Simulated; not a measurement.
# Lu3TiN: a trial structure relaxed, part 2 of 2

Aim: relax a trial structure of Lu3TiN and see where it ends.

DFT PBE, scalar-relativistic, plane waves, PAW. The steps go on from the part before.

**4. Final relaxation**

The end of the coarse run is made exact in the group found at a tolerance of 0.06 Å and reduced to its primitive cell.

Input file input.yaml:

```yaml
crystal:
  lattice:
    - [4.7202622412, 0.0, 0.0]
    - [0.0, 4.7202622412, 0.0]
    - [0.0, 0.0, 4.7202622412]
  atoms:
    - { symbol: Lu, position: [0.5, 0.0, 0.0] }
    - { symbol: Lu, position: [0.0, 0.5, 0.0] }
    - { symbol: Lu, position: [0.0, 0.0, 0.5] }
    - { symbol: Ti, position: [0.5, 0.5, 0.5], spin: 1.81 }
    - { symbol: "N", position: [0.0, 0.0, 0.0] }
basis:
  ecutwfc: 420
kpoints:
  mp_grid: { grid: [8, 8, 8] }
hamiltonian:
  xc: pbe
scf:
  occupations: { method: gaussian, width: 0.1 }
output:
  forces: true
  stress: true
  eigenvalues: true
  populations: true
  write_density: true
  write_potential: true
  elf: true
  volumetric_format: npy
magnetization:
  spin_polarized: true
relax:
  adjacent_minimum: "off"
  f_tol: 0.01
  max_steps: 80
  cell: { stress_tol: 0.05 }
```

Command:

```console
> dft run input.yaml --threads 1 --pin off --max-ram 2560MiB --backend cpu --events-out ev --progress --plain --runs-dir out
```

Output (excerpt; [...] marks lines left out):

```text
Warning: RAYON_NUM_THREADS=1 ignored (pool sized by the plan → 1); use --threads N
Lu: projections on atomic orbitals take those of the free atom [Kr 4d10] 4f14 5s2 5p6 5d1 6s2, of charge +0.00 (hamiltonian.pseudopotentials.projection_atoms); the dataset's partial waves leave at most 5.1e-5 of an orbital's norm unspanned inside its sphere
[...]
Pseudopotentials: kind: paw
Pseudopotential: Lu, paw, valence charge 25, recommended cutoff 420 eV (normal), Lu.paw
Pseudopotential: Ti, paw, valence charge 12, recommended cutoff 420 eV (normal), Ti.paw
Pseudopotential: N, paw, valence charge 5, recommended cutoff 420 eV (normal), N.paw
Functional definition: PBE
[...]
Crystal: 5 atoms, lattice volume = 105.172 Å³
Basis set: ecut = 420 eV, 2103 PW (Γ), exchange–correlation on 64×64×64 points (8 copies of the dense FFT grid, shifted against one another)
[...]
       -0.000000       0.017109       0.000000
        0.000000      -0.000000       0.017109
  P = ⅓ Tr σ = 0.0171 GPa (0.171 kbar)
--- Band table (eV; the first three rows and the last of 70) ---
[...]
--- Relaxed structure (1 steps of the walk, 1 accepted, 1 SCFs on fresh bases) ---
  F+E_penalty+E_count = -47083.37613042 eV   max|allowed force component| = 5.217e-29 eV/Å   (the final SCF, on the basis selected at the relaxed cell)
  cell:  # Å, volume = 105.1716 Å³
    - [4.7202622412, 0.0, 0.0]
    - [0.0, 4.7202622412, 0.0]
    - [0.0, 0.0, 4.7202622412]
  atoms:
    - { symbol: Lu, position: [0.5, 0.0, 0.0] }
    - { symbol: Lu, position: [0.0, 0.5, 0.0] }
    - { symbol: Lu, position: [0.0, 0.0, 0.5] }
    - { symbol: Ti, position: [0.5, 0.5, 0.5] }
    - { symbol: N, position: [0.0, 0.0, 0.0] }
--- Löwdin populations: 5 sites ---
  site symbol       q [e]    m [muB]
     0     Lu     24.8502     0.4056
     1     Lu     24.8502     0.4056
     2     Lu     24.8502     0.4056
     3     Ti     11.4465     1.8739
     4      N      5.6646     0.0269
  spilling = 0.003676 (of n_electrons = 92.000000)
```

Wall time 80 s (1 thread of Arm Neoverse V2, shared host); peak memory 0.62 GiB.

Step by step:

```csv
step,energy from step 1 (eV/cell),largest force component (eV/Å),pressure (GPa),volume (Å³)
1,0.0000,0.0000,0.02,105.17
2,0.0000,0.0000,0.02,105.17
```

Step 1 is the start. Step 2 repeats the geometry before it on a plane-wave basis chosen anew for that cell, so its energy need not be comparable with the rows above.

|  | before | after | change |
| --- | --- | --- | --- |
| a (Å) | 4.720 | 4.720 | 0.0 % |
| b (Å) | 4.720 | 4.720 | 0.0 % |
| c (Å) | 4.720 | 4.720 | 0.0 % |
| volume (Å³/atom) | 21.03 | 21.03 | 0.0 % |
| shortest distance (Å) | 2.360 | 2.360 | 0.0 % |
| space group (0.01 Å) | Pm-3m | Pm-3m | same |

Forces and stress were held to the start's 48 operations: a distortion of lower symmetry was not tested.

By site:

```
atom  moment in the atom's sphere (μB)  Löwdin electrons
 Lu1                              0.09             24.85
 Lu2                              0.09             24.85
 Lu3                              0.09             24.85
 Ti4                              1.66             11.45
  N5                              0.03              5.66
```

The Löwdin counts miss 0.34 of the 92 electrons, which the atomic orbitals do not span, so they are no charges.

Density in a lattice plane of the grid's cell (edges 4.72 and 4.72 Å, at 0.000 of the third edge), which holds Lu and N.

Ten even steps from '0' (0.11 e/Å³) to '9' (47.44 e/Å³):
```
000000000125752100000000
000000000012221000000000
000000000000000000000000
000000000000000000000000
000000000000000000000000
000000000000000000000000
000000000000000000000000
321000000000000000000012
752100000000000000000125
973100000000000000000137
752100000000000000000125
321000000000000000000012
000000000000000000000000
000000000000000000000000
000000000000000000000000
000000000000000000000000
000000000000000000000000
000000000012221000000000
000000000125752100000000
000000000147974100000000
```
Columns run along the first of these edges and rows up along the second, over one cell in 24 and 20 even steps from the bottom left corner. Atoms in the plane (fractional): Lu at (0.50, 0.00), Lu at (0.00, 0.50), N at (0.00, 0.00).

ELF in the same plane.

Ten even steps from ' ' (0.01) to '@' (0.87):
```
--==%%@@%%==..::**@@@@@@@@@@@@@@**::..==%%@@%%==
%%%%@@@@%%==....==%%@@@@@@@@@@%%==....==%%@@@@%%
@@@@%%%%**--..  ::==##%%%%%%##==::  ..--**%%%%@@
++++++==--::..    ..--======--..    ..::--==++++
..............      ..........      ............
==--::..      ......................      ..::--
%%%%**==::    ..::--==========--::..    ::==**%%
@@@@@@%%++..  ..--++**********++--..  ..++%%@@@@
@@@@@@@@##--....--++####%%####++--....--##@@@@@@
@@@@@@@@##--....--++##%%%%%%##++--....--##@@@@@@
@@@@@@@@##--....--++####%%####++--....--##@@@@@@
@@@@@@%%++..  ..--++**********++--..  ..++%%@@@@
%%%%**==::    ..::--==========--::..    ::==**%%
==--::..      ......................      ..::--
..............      ..........      ............
++++++==--::..    ..--======--..    ..::--==++++
@@@@%%%%**--..  ::==##%%%%%%##==::  ..--**%%%%@@
%%%%@@@@%%==....==%%@@@@@@@@@@%%==....==%%@@@@%%
--==%%@@%%==..::**@@@@@@@@@@@@@@**::..==%%@@%%==
  ::##@@%%++..--##@@@@@@@@@@@@@@##--..++%%@@##::
```
Columns run along the first of these edges and rows up along the second, over one cell in 24 and 20 even steps from the bottom left corner. Atoms in the plane (fractional): Lu at (0.50, 0.00), Lu at (0.00, 0.50), N at (0.00, 0.00).

Both are smooth fields of the valence electrons: close to the nuclei they are not physical.

Spin density (up less down) in a lattice plane of the grid's cell (edges 4.72 and 4.72 Å, at 0.000 of the third edge), which holds Lu and N.

Ten even steps from '0' (0.00 e/Å³) to '9' (0.02 e/Å³):
```
876321223458985432212367
553222234566666543222235
322222334432123443322222
112223344320002344332221
112233444321012344433221
223334444322122344443332
234443444332223344434443
246532233322222333223564
577411122221112222111477
898200012221112221000289
577411122221112222111477
246532233322222333223564
234443444332223344434443
223334444322122344443332
112233444321012344433221
112223344320002344332221
322222334432123443322222
553222234566666543222235
876321223458985432212367
787421122225852222112478
```
Columns run along the first of these edges and rows up along the second, over one cell in 24 and 20 even steps from the bottom left corner. Atoms in the plane (fractional): Lu at (0.50, 0.00), Lu at (0.00, 0.50), N at (0.00, 0.00).

Outside the cores ELF peaks at 0.83 in the shell around N, 0.7 Å from N; 0.73 between the atoms, 2.4 Å from Lu.

**5. Summary of results**

What follows sums up all 2 parts. Changes of volume or cell count from the first structure of part 1.

| quantity | value |
| --- | --- |
| symmetry at the end (tolerance 0.05 Å) | space group Pm-3m (No. 221) |
| conventional cell | a = 4.720 Å, b = 4.720 Å, c = 4.720 Å, α = 90.00°, β = 90.00°, γ = 90.00° |
| volume | 21.03 Å³/atom |
| energy over the elements (uncorrected; H, N, O, F and Cl as molecules) | -0.48 eV/atom |
| gap on the mesh | none (metal) |
| total moment | 3.27 μB/cell |

What this shows: The space group Pm-3m (No. 221) is kept, and the volume per atom grows by 4.1 % from the first guess. A negative formation energy is needed for stability but isn't enough; other structures and compounds were not set against it here. No finished test with a distortion of lower symmetry is shown, so the end may be a saddle point. The runs treat Lu without spin-orbit coupling. Other magnetic orders were not searched.
